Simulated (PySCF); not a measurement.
# C6H4INO2: the cost of one run

Computed with PySCF 2.14.0 and routines of our own; the level stands in each step. Atoms count from 0.

## (1) The starting structure

14 atoms, charge 0, multiplicity 1; geometry from: GFN2-xTB.

## (2) Optimising the geometry at PBE0-D3(BJ)/def2-SVP

Job settings and geometry (Å):

```
{"job": {"xc": "PBE0", "basis": "def2-SVP", "d3": "d3bj", "grid": 1, "maxiter": 30, "shake": 0.01, "kind": "geom"}, "charge": 0, "multiplicity": 1}
O      3.016470     0.800330    -0.237430
N      2.334140    -0.169790    -0.015620
O      2.772810    -1.265890     0.207030
C      0.932060    -0.020710    -0.018870
C      0.333250     1.213710    -0.282050
C     -1.045280     1.348280    -0.271780
C     -1.833200     0.239630    -0.014990
C     -1.244950    -0.986220     0.232530
I     -2.488560    -2.661690     0.641560
C      0.110580    -1.141570     0.250610
H      0.971380     2.060620    -0.457630
H     -1.491750     2.301770    -0.459960
H     -2.945360     0.352950    -0.022920
H      0.571260    -2.086510     0.441780
```

The run is started by

```sh
$ OMP_NUM_THREADS=1 python heavy_run.py task.json out
```

The driver reads the jobs from task.json and runs them one after another.

Q: Estimate the wall time and peak memory of this first job on 1 thread of Intel Xeon Platinum 8488C, shared host.

About 2.6 min, with a peak of 0.74 GiB.
